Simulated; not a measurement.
# ZrB under changes of volume

One of the cells (12.568 Å³/atom); the others are scaled copies at fixed shape and fractional positions:

```xyz
2
Lattice="0.0000 2.3250 2.3250 2.3250 0.0000 2.3250 2.3250 2.3250 0.0000" Properties=species:S:1:pos:R:3 pbc="T T T"
Zr    0.0000    0.0000    0.0000
B     2.3250    2.3250    2.3250
```

* Program: an electronic-structure code
* Functional: LDA
* Potentials or basis: built-in PAW
* Cutoff: 420 eV (not typed: the program's choice for these potentials)
* k mesh: 10 × 10 × 10
* Occupations: fermi-dirac, width 0.05 eV
* Spin: no spin polarisation

| volume (Å³/atom) | energy over the lowest point (meV/atom) | pressure (GPa) |
| --- | --- | --- |
| 11.814 | 242.08 | 43.4 |
| 12.065 | 179.31 | 36.8 |
| 12.317 | 126.53 | 30.7 |
| 12.568 | 82.96 | 25.1 |
| 12.819 | ? | ? |
| 13.071 | 20.38 | 15.2 |
| 13.322 | 0.00 | 10.9 |

**Question.** What does the run at 12.819 Å³/atom give?

**Answer.** Energy over the lowest point 47.81 meV/atom; pressure 19.9 GPa.

Worked out: A Birch-Murnaghan fit of order 3 (a polynomial in V^(-2/3)) to the other rows has no minimum within the range. It gives 47.90 meV/atom at 12.819 Å³/atom, against the run's 47.81, and -dE/dV = 19.9 GPa, against 19.9.

Energies are extrapolated to zero smearing.

Caveats: the PAW data sets come from PBE, with cores solved anew for the run's functional, which leaves a small shift of forces and pressure.

Cost: 7 timed runs behind this (LDA single point; inputs of 2 atoms) needed 0.65 to 0.87 s of wall time each (median 0.68 s), on 2 threads of Arm Neoverse V1. Launch command: `dft run input.yaml --threads 2 --pin off --max-ram 5632MiB --backend cpu --events-out ev --progress --plain --runs-dir out`. The hosts were shared, so the times are rough. The program was a development build.
